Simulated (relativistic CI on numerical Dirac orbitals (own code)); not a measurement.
**Pr: one ion under different settings**

How much do the settings matter for Pr? One ion, several inputs.

Program: relativistic CI on numerical Dirac orbitals (own code) version 3. Level of theory: Dirac-Coulomb-Breit CI, KLI orbitals optimised for each configuration, model QED (radiative potential, 1s self-energy scaled to tabulated hydrogen-like ionisation energies), numerical settings as typed. These are calculated values, not measurements, unless marked.

## Step 1: The atom as given

| Quantity | Value |
| --- | --- |
| ion | Pr (Pr I) |
| nuclear charge | 59 |
| electrons | 59 |
| isotope | A = 141 |

## Step 2: Usual settings

Settings, as recorded:

```ini
atom Pr  Z=59  charge=0  electrons=59
nucleus A=141  rms_radius_fm=4.8919
hamiltonian dirac-coulomb  breit=on  qed=on  c_scale=1
orbitals kli  potential=per-configuration
slater_scale 1
correlation none
mixing on
grid step=0.0125 r_max=323.6
scf mixing=0.4 start=green max_iterations=150 tolerance=2e-08 node_fill=0.05
configurations
  [Xe] 4f3 6s2
  [Xe] 4f 5d2 6s2
  [Xe] 4f2 6s2 7p
  [Xe] 4f2 6s2 7d
  [Xe] 4f2 6s 7s2
end
```

Run with:

```sh
> python run_levels.py task.json out
```

One command runs all members of the session, one after another, from task.json.

The program writes no log. Results of the run, from its result record (rounded, main fields):

```text
{
  "status": "converged",
  "levels [i, E_cm, J2, conf, term, w_term, w_jj]": [
    [0, 0, 9, "4f3 6s2", "4I*", 0.9587, 0.5959],
    [1, 1498.2591, 11, "4f3 6s2", "4I*", 0.9772, 0.8527],
    [2, 3122.8503, 13, "4f3 6s2", "4I*", 0.9842, 0.8067],
    [3, 4839.6283, 15, "4f3 6s2", "4I*", 0.9786, 0.518],
    [4, 10308.481, 9, "4f3 6s2", "2H*", 0.7098, 0.3927],
    [5, 10430.807, 3, "4f3 6s2", "4F*", 0.8801, 0.3835],
    [6, 11234.101, 5, "4f3 6s2", "4F*", 0.9079, 0.6597],
    [7, 11936.318, 7, "4f3 6s2", "4F*", 0.8178, 0.5614],
    [8, 11967.883, 3, "4f3 6s2", "4S*", 0.8912, 0.4978],
    [9, 12797.93, 9, "4f3 6s2", "4F*", 0.7323, 0.7335],
    [10, 12861.121, 11, "4f3 6s2", "2H*", 0.9063, 0.6116],
    [11, 14435.592, 7, "4f3 6s2", "2G*", 0.7414, 0.4965],
    [12, 15980.674, 5, "4f3 6s2", "4G*", 0.886, 0.3764],
    [13, 16616.598, 9, "4f3 6s2", "2G*", 0.5689, 0.6206],
    "... 16 more rows left out ..."
  ],
  "total_energy [Ha]": -9225.1558801,
  "n_levels_all": 322,
  "overlap": 3.14323e-11,
  "scf_iterations": [28, 17, 13, 15, 13],
  "orbital_energies [Ha]": {"1s": -1534.04, "2s": -246.937, "2p1/2": -233.317, "2p3/2": -215.644, "3s": -53.5659, "3p1/2": -47.796, "3p3/2": -44.2831, "3d3/2": -34.2509, "3d5/2": -33.4948, "4s": -10.8325, "4p1/2": -8.67295, "4p3/2": -7.92606, "4d3/2": -4.38387, "4d5/2": -4.25313, "5s": -1.67563, "5p1/2": -1.10445, "5p3/2": -1.00354, "4f5/2": -0.300792, "4f7/2": -0.288408, "6s": -0.378585},
  "configurations [conf, odd, states, E_av_Ha, breit_Ha, qed_Ha]": [
    ["4f3 6s2", 1, 364, -9238.108603, 7.834, 5.23],
    ["4f 6s2 5d2", 1, 630, -9238.02518, 7.841, 5.231],
    ["4f2 6s2 7p", 1, 546, -9238.017391, 7.838, 5.231],
    ["4f2 6s2 7d", 0, 910, -9237.993999, 7.838, 5.231],
    ["4f2 6s 7s2", 0, 182, -9237.837734, 7.838, 5.231]
  ],
  "scf_steps of the first configuration [iteration, E_Ha, residual, outer_eigenvalue_Ha]": [
    [1, -9233.049808, 0.912, -0.1552],
    [2, -9236.838389, 0.818, -0.4036],
    [3, -9237.744155, 0.422, -0.3135],
    [4, -9238.069251, 0.138, -0.2165],
    [5, -9238.061418, 0.191, -0.2184],
    [6, -9238.072217, 0.183, -0.2279],
    [7, -9238.111559, 0.0645, -0.2855],
    [8, -9238.111549, 0.0642, -0.286],
    [9, -9238.111561, 0.0607, -0.2908],
    [10, -9238.11159, 0.0548, -0.2991],
    ["...", "...", "...", "..."],
    [19, -9238.108483, 0.000775, -0.3796],
    [20, -9238.108626, 0.000229, -0.3784],
    [21, -9238.108608, 5.43e-05, -0.3785],
    [22, -9238.108601, 3.62e-05, -0.3786],
    [23, -9238.108603, 3.14e-06, -0.3786],
    [24, -9238.108603, 1.13e-06, -0.3786],
    [25, -9238.108603, 2.98e-07, -0.3786],
    [26, -9238.108603, 1.87e-07, -0.3786],
    [27, -9238.108603, 1.15e-07, -0.3786],
    [28, -9238.108603, 1.75e-08, -0.3786]
  ]
}
```

Wall time 1.9 s (1 thread, shared host).

## Step 3: Potential mixing 0.7

Settings: those of step 2 with these lines changed.

```diff
@@ -8,3 +8,3 @@
 grid step=0.0125 r_max=323.6
-scf mixing=0.4 start=green max_iterations=150 tolerance=2e-08 node_fill=0.05
+scf mixing=0.7 start=green max_iterations=150 tolerance=2e-08 node_fill=0.05
 configurations
```

From the record:

```text
{
  "status": "converged",
  "levels [i, E_cm, J2, conf, term, w_term]": [
    [0, 0, 9, "4f3 6s2", "4I*", 0.9587],
    [1, 1498.2591, 11, "4f3 6s2", "4I*", 0.9772],
    [2, 3122.8503, 13, "4f3 6s2", "4I*", 0.9842],
    [3, 4839.6284, 15, "4f3 6s2", "4I*", 0.9786],
    [4, 10308.481, 9, "4f3 6s2", "2H*", 0.7098],
    [5, 10430.807, 3, "4f3 6s2", "4F*", 0.8801],
    [6, 11234.101, 5, "4f3 6s2", "4F*", 0.9079],
    [7, 11936.318, 7, "4f3 6s2", "4F*", 0.8178],
    "... 22 more rows left out ..."
  ],
  "total_energy [Ha]": -9225.1558801,
  "n_levels_all": 322,
  "overlap": 3.14329e-11,
  "scf_iterations": [46, 15, 12, 12, 12],
  "orbital_energies [Ha]": {"1s": -1534.04, "2s": -246.937, "2p1/2": -233.317, "2p3/2": -215.644, "3s": -53.5659, "3p1/2": -47.796, "3p3/2": -44.2831, "3d3/2": -34.2509, "3d5/2": -33.4948, "4s": -10.8325, "4p1/2": -8.67295, "4p3/2": -7.92606, "4d3/2": -4.38387, "4d5/2": -4.25313, "5s": -1.67563, "5p1/2": -1.10445, "5p3/2": -1.00354, "4f5/2": -0.300792, "4f7/2": -0.288408, "6s": -0.378585},
  "configurations [conf, odd, states, E_av_Ha, breit_Ha, qed_Ha]": [
    ["4f3 6s2", 1, 364, -9238.108603, 7.834, 5.23],
    ["4f 6s2 5d2", 1, 630, -9238.02518, 7.841, 5.231],
    ["4f2 6s2 7p", 1, 546, -9238.017391, 7.838, 5.231],
    ["4f2 6s2 7d", 0, 910, -9237.993999, 7.838, 5.231],
    ["4f2 6s 7s2", 0, 182, -9237.837734, 7.838, 5.231]
  ],
  "scf_steps of the first configuration [iteration, E_Ha, residual, outer_eigenvalue_Ha]": [
    [1, -9233.049808, 0.912, -0.1552],
    [2, -9236.446402, 1.23, -0.6483],
    [3, -9237.930671, 0.511, -0.397],
    [4, -9238.062867, 0.307, -0.2651],
    [5, -9235.170117, 0.796, -0.1658],
    [6, -9238.086593, 0.243, -0.2226],
    [7, -9238.10275, 0.13, -0.2072],
    [8, -9238.10362, 0.13, -0.2064],
    [9, -9238.103625, 0.13, -0.2064],
    [10, -9234.765937, 0.935, -0.1677],
    ["...", "...", "...", "..."],
    [37, -9238.108633, 0.000367, -0.3793],
    [38, -9238.108139, 0.00174, -0.3793],
    [39, -9238.108504, 0.000364, -0.3787],
    [40, -9238.108549, 0.000202, -0.3786],
    [41, -9238.108604, 6.58e-06, -0.3786],
    [42, -9238.108603, 1.53e-06, -0.3786],
    [43, -9238.108603, 3.11e-07, -0.3786],
    [44, -9238.108603, 1.91e-07, -0.3786],
    [45, -9238.108603, 5.59e-08, -0.3786],
    [46, -9238.108603, 1.33e-09, -0.3786]
  ]
}
```

It took 1.3 s on 1 thread, shared host.

## Step 4: Node fill 0.5, end of the grid 226.52

Settings: those of step 3 with these lines changed.

```diff
@@ -7,4 +7,4 @@
 mixing on
-grid step=0.0125 r_max=323.6
-scf mixing=0.7 start=green max_iterations=150 tolerance=2e-08 node_fill=0.05
+grid step=0.0125 r_max=226.52
+scf mixing=0.4 start=green max_iterations=150 tolerance=2e-08 node_fill=0.5
 configurations
```

From the record:

```text
{
  "status": "converged",
  "levels [i, E_cm, J2, conf, term, w_term]": [
    [0, 0, 9, "4f3 6s2", "4I*", 0.911],
    [1, 2409.5808, 11, "4f3 6s2", "4I*", 0.9559],
    [2, 4888.8187, 13, "4f3 6s2", "4I*", 0.9685],
    [3, 7387.4206, 15, "4f3 6s2", "4I*", 0.9507],
    [4, 9214.962, 3, "4f3 6s2", "4F*", 0.7781],
    [5, 9416.1675, 9, "4f3 6s2", "2H*", 0.5451],
    [6, 10587.754, 5, "4f3 6s2", "4F*", 0.8449],
    [7, 11436.976, 7, "4f3 6s2", "4F*", 0.6245],
    "... 22 more rows left out ..."
  ],
  "total_energy [Ha]": -9225.073986,
  "n_levels_all": 322,
  "overlap": 2.61263e-11,
  "scf_iterations": [23, 16, 13, 14, 13],
  "orbital_energies [Ha]": {"1s": -1531.08, "2s": -245.572, "2p1/2": -231.788, "2p3/2": -214.195, "3s": -52.9663, "3p1/2": -47.1625, "3p3/2": -43.6779, "3d3/2": -33.6059, "3d5/2": -32.8608, "4s": -10.665, "4p1/2": -8.50161, "4p3/2": -7.76437, "4d3/2": -4.22661, "4d5/2": -4.09879, "5s": -1.59341, "5p1/2": -1.02691, "5p3/2": -0.928844, "4f5/2": -0.194691, "4f7/2": -0.183773, "6s": -0.311193},
  "configurations [conf, odd, states, E_av_Ha, breit_Ha, qed_Ha]": [
    ["4f3 6s2", 1, 364, -9237.990196, 7.801, 5.226],
    ["4f 6s2 5d2", 1, 630, -9237.927048, 7.807, 5.226],
    ["4f2 6s2 7p", 1, 546, -9237.916444, 7.804, 5.226],
    ["4f2 6s2 7d", 0, 910, -9237.893187, 7.804, 5.226],
    ["4f2 6s 7s2", 0, 182, -9237.737047, 7.804, 5.226]
  ],
  "scf_steps of the first configuration [iteration, E_Ha, residual, outer_eigenvalue_Ha]": [
    [1, -9233.049808, 0.854, -0.1552],
    [2, -9237.230565, 0.833, -0.3905],
    [3, -9237.914019, 0.416, -0.3037],
    [4, -9237.82657, 0.212, -0.2085],
    [5, -9238.006946, 0.0585, -0.223],
    [6, -9237.997247, 0.056, -0.2232],
    [7, -9238.00378, 0.0587, -0.2219],
    [8, -9237.961598, 0.0686, -0.254],
    [9, -9237.975317, 0.0365, -0.2807],
    [10, -9237.983244, 0.0257, -0.2839],
    ["...", "...", "...", "..."],
    [14, -9237.991556, 0.0031, -0.311],
    [15, -9237.989985, 0.000456, -0.3113],
    [16, -9237.990044, 0.000191, -0.3112],
    [17, -9237.990166, 5.36e-05, -0.3112],
    [18, -9237.990181, 1.92e-05, -0.3112],
    [19, -9237.990193, 6.06e-06, -0.3112],
    [20, -9237.990197, 8.51e-07, -0.3112],
    [21, -9237.990196, 3.35e-07, -0.3112],
    [22, -9237.990196, 6.47e-08, -0.3112],
    [23, -9237.990196, 1.9e-08, -0.3112]
  ]
}
```

Wall time 1.1 s (1 thread, shared host).

(Part 1 of 2 ends here.)
